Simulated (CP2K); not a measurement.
# C3H4AlN (SMILES C=C=C=[N][AlH2]): GFN1-xTB

What is the vertical electron affinity of C3H4AlN at GFN1-xTB? 

The results are computed with CP2K 2026.2.

1 further run of the same task is left out (set aside as unsound or not needed).

## Step 1: The structure to begin with

C3H4AlN has 9 atoms, charge 0, and is taken as a singlet. SMILES: `C=C=C=[N][AlH2]`. The shape comes from GFN2-xTB, which is rough for such elements, and wasn't checked as a minimum.

Bond lengths: C1–C2 1.313 Å, C2–C3 1.271 Å, C3–N4 1.222 Å, N4–Al5 1.771 Å, C1–H6 1.085 Å, C1–H7 1.081 Å, Al5–H8 1.541 Å, Al5–H9 1.540 Å. Angles: C1–C2–C3 163.6°, C2–C3–N4 170.5°, C3–N4–Al5 177.1°, C2–C1–H6 122.6°, C2–C1–H7 121.3°, N4–Al5–H8 121.0°, N4–Al5–H9 120.6°, H6–C1–H7 116.1°, H8–Al5–H9 118.5°.

## Step 2: Energy and forces at GFN1-xTB

Input file molecule.xyz:

```xyz
9

C      1.018600     2.030200    -1.544850
C      0.597460     1.155950    -0.660130
C      0.063180     0.147180    -0.101790
N     -0.388060    -0.738980     0.607960
Al    -1.040720    -2.077680     1.565520
H      0.846640     1.913670    -2.609300
H      1.562520     2.914460    -1.244390
H     -1.774740    -3.251380     0.889550
H     -0.884900    -2.093430     3.097430
```

Input file molecule.inp:

```
&FORCE_EVAL
   METHOD QS
   &DFT
      &QS
         METHOD XTB
         EPS_DEFAULT 1.0E-10
         &XTB
            GFN_TYPE 1
            CHECK_ATOMIC_CHARGES F
         &END XTB
      &END QS
      &POISSON
         PERIODIC NONE
         POISSON_SOLVER ANALYTIC
      &END POISSON
      &SCF
         SCF_GUESS ATOMIC
         EPS_SCF 1.0E-07
         MAX_SCF 80
         &DIAGONALIZATION
            ALGORITHM STANDARD
         &END DIAGONALIZATION
         &MIXING
            METHOD BROYDEN_MIXING
            ALPHA 0.4
            NBUFFER 8
         &END MIXING
      &END SCF
      &PRINT
         &MOMENTS
            PERIODIC F
            REFERENCE COM
            MAX_MOMENT 1
         &END MOMENTS
         &MO ON
            ENERGIES T
            OCCUPATION_NUMBERS T
            NDIGITS 6
            &EACH
               QS_SCF 0
            &END EACH
            ADD_LAST NUMERIC
         &END MO
         &HIRSHFELD OFF
         &END HIRSHFELD
      &END PRINT
   &END DFT
   &SUBSYS
      &CELL
         ABC 13.3 16.2 15.7
         PERIODIC NONE
      &END CELL
      &TOPOLOGY
         COORD_FILE_NAME molecule.xyz
         COORD_FILE_FORMAT XYZ
         &CENTER_COORDINATES
         &END CENTER_COORDINATES
      &END TOPOLOGY
   &END SUBSYS
   &PRINT
      &FORCES ON
      &END FORCES
   &END PRINT
&END FORCE_EVAL

&GLOBAL
   PROJECT_NAME molecule
   RUN_TYPE ENERGY_FORCE
   PRINT_LEVEL MEDIUM
&END GLOBAL
```

On the command line:

```console
$ OMP_NUM_THREADS=1 cp2k.psmp molecule.inp > molecule.out
```

Output:

```text
CP2K| version string:                                       CP2K version 2026.2
[...]
 GLOBAL| Method name                                                        CP2K
[...]
 GLOBAL| Run type                                                   ENERGY_FORCE
[...]
                             - Atoms:                                          9
[...]
                             - Spherical basis functions:                     33
[...]
 Number of electrons:                                                         24
[...]
     1 NoMix/Diag. 0.40E+00    0.0     1.00839017       -12.7711019715 -1.28E+01
[...]
    56 Broy./Diag. 0.40E+00    0.0     0.00000008       -12.8761194087  1.33E-08
  *** SCF run converged in    56 steps ***
[...]
 TB_DIPOLE| Moment [Debye]         -0.47328282      -0.93617221       0.44260929
 TB_DIPOLE| Derivative [a.u.]       0.00000000       0.00000000       0.00000000
[...]
 ENERGY| Total FORCE_EVAL ( QS ) energy [hartree]            -12.876119396050887
 FORCES| Atomic forces [hartree/bohr]
 FORCES|   Atom     x               y               z               |f|
 FORCES|      1 -1.13135753E-04  1.79196816E-04 -2.84981711E-03   2.85768591E-03
 FORCES|      2  3.92031339E-03  6.56921576E-03  2.16859495E-03   7.95149400E-03
 FORCES|      3 -4.95412126E-03 -9.18708707E-03  4.40704357E-03   1.13299567E-02
 FORCES|      4  2.74199694E-03  5.44510255E-03 -4.22675523E-03   7.41843304E-03
 FORCES|      5 -8.70291977E-03 -1.77563664E-02  1.27640902E-02   2.35361713E-02
 FORCES|      6  5.17176517E-04  1.61717529E-03 -4.17248590E-03   4.50470488E-03
 FORCES|      7  1.87975696E-03  3.36025292E-03 -8.63596284E-04   3.94595799E-03
 FORCES|      8  2.58145776E-03  5.19174216E-03 -3.14244911E-03   6.59492967E-03
 FORCES|      9  2.12947521E-03  4.58076801E-03 -4.08462505E-03   6.49632681E-03
 FORCES| Sum     1.04517089E-16 -8.41340886E-17  2.34187669E-17
 FORCES| Total atomic force                                       1.36201342E-16
[...]
```

Wall time 0.56 s (1 thread of Arm Neoverse N1, shared host); peak memory 0.15 GiB.

## Step 3: The doublet anion, same level

molecule.xyz is that of step 2.

Input file molecule.inp:

```
&GLOBAL
  PROJECT molecule
  RUN_TYPE ENERGY_FORCE
  PRINT_LEVEL MEDIUM
&END

&FORCE_EVAL
  METHOD QS
  &DFT
    CHARGE -1
    MULTIPLICITY 2
    LSD T
    # Quickstep
    &QS
      METHOD XTB
      EPS_DEFAULT 1.0E-10
      &XTB
        GFN_TYPE 1
        CHECK_ATOMIC_CHARGES F
      &END
    &END
    # isolated system
    &POISSON
      PERIODIC NONE
      POISSON_SOLVER ANALYTIC
    &END
    # SCF settings
    &SCF
      SCF_GUESS ATOMIC
      EPS_SCF 1.0E-07
      MAX_SCF 30
      &OT
        MINIMIZER DIIS
        PRECONDITIONER FULL_ALL
      &END
      &OUTER_SCF
        EPS_SCF 1.0E-07
        MAX_SCF 10
      &END
    &END
    &PRINT
      &MOMENTS
        PERIODIC F
        REFERENCE COM
        MAX_MOMENT 1
      &END
      &MO_CUBES
        NLUMO 1
        NHOMO -1
        WRITE_CUBE F
      &END
      &HIRSHFELD OFF
      &END
    &END
  &END
  # atoms, cell and kinds
  &SUBSYS
    &CELL
      ABC 13.3 16.2 15.7
      PERIODIC NONE
    &END
    &TOPOLOGY
      COORD_FILE_NAME molecule.xyz
      COORD_FILE_FORMAT XYZ
      &CENTER_COORDINATES
      &END
    &END
  &END
  # extra output
  &PRINT
    &FORCES ON
    &END
  &END
&END
```

On the command line:

```console
$ OMP_NUM_THREADS=1 cp2k.psmp molecule.inp > molecule.out
```

Output:

```text
CP2K| version string:                                       CP2K version 2026.2
[...]
 GLOBAL| Method name                                                        CP2K
[...]
 GLOBAL| Run type                                                   ENERGY_FORCE
[...]
                             - Atoms:                                          9
[...]
                             - Spherical basis functions:                     33
[...]
 Number of electrons:                                                         13
[...]
     1 OT DIIS     0.15E+00    0.0     0.05080396       -12.9467971867 -1.29E+01
[...]
    18 OT DIIS     0.15E+00    0.0     0.00000005       -13.0659533210 -2.51E-12
  *** SCF run converged in    18 steps ***
[...]
 TB_DIPOLE| Moment [Debye]         -1.52014158      -3.01460202       2.12363446
 TB_DIPOLE| Derivative [a.u.]       0.00000000       0.00000000       0.00000000
[...]
 ENERGY| Total FORCE_EVAL ( QS ) energy [hartree]            -13.065953321029246
 FORCES| Atomic forces [hartree/bohr]
 FORCES|   Atom     x               y               z               |f|
 FORCES|      1  1.58680271E-02  3.31505623E-02 -3.45812568E-02   5.04640207E-02
 FORCES|      2 -2.84209213E-02 -5.74005021E-02  5.07677804E-02   8.17308628E-02
 FORCES|      3  4.41323403E-02  8.52889605E-02 -6.15362127E-02   1.14055143E-01
 FORCES|      4 -4.01793808E-02 -7.79259174E-02  6.07503243E-02   1.06665051E-01
 FORCES|      5  4.95154792E-03  7.52980570E-03 -6.03419629E-03   1.08456132E-02
 FORCES|      6  3.85705819E-04  2.08053143E-03 -8.34841189E-03   8.61239578E-03
 FORCES|      7  3.96207319E-03  6.93558174E-03 -8.56129775E-04   8.03326063E-03
 FORCES|      8 -9.35647486E-04 -5.99051147E-04 -1.55147079E-03   1.90823482E-03
 FORCES|      9  2.36255220E-04  9.40029045E-04  1.38957352E-03   1.69422127E-03
 FORCES| Sum    -2.64653750E-16 -1.14925430E-17  8.84708973E-17
 FORCES| Total atomic force                                       2.79286208E-16
[...]
```

Wall time 0.92 s (1 thread of Arm Neoverse N1, shared host); peak memory 0.15 GiB.

## Step 4: What came out

At GFN1-xTB:

| quantity | value |
| --- | --- |
| singlet C3H4AlN: total energy | -12.87612 Eh |
| singlet C3H4AlN: dipole moment (from atomic charges alone) | 1.14 D |
| singlet C3H4AlN: HOMO energy | -9.80 eV |
| singlet C3H4AlN: dispersion energy | -6.60 kJ/mol |
| singlet C3H4AlN: largest force on an atom | 1.210 eV/Å |
| doublet anion: total energy | -13.06595 Eh |
| doublet anion: HOMO energy (highest over α and β) | -2.11 eV |
| doublet anion: dispersion energy | -6.60 kJ/mol |
| doublet anion: largest force on an atom | 5.865 eV/Å |
| vertical electron affinity (to the doublet anion) | 5.166 eV |

**Reading.** At fixed nuclei the extra electron is bound by 5.17 eV (119 kcal/mol). The largest force (singlet C3H4AlN) is 1.21 eV/Å: the shape isn't a stationary point for this species at this level. A minimal valence basis can't be trusted even for the sign of an electron affinity. xTB total energies overstate such differences by several eV unless an empirical shift is taken off; none is applied here. The dipole (singlet C3H4AlN) comes from point charges on the atoms alone, without atomic dipoles, so it is partial.
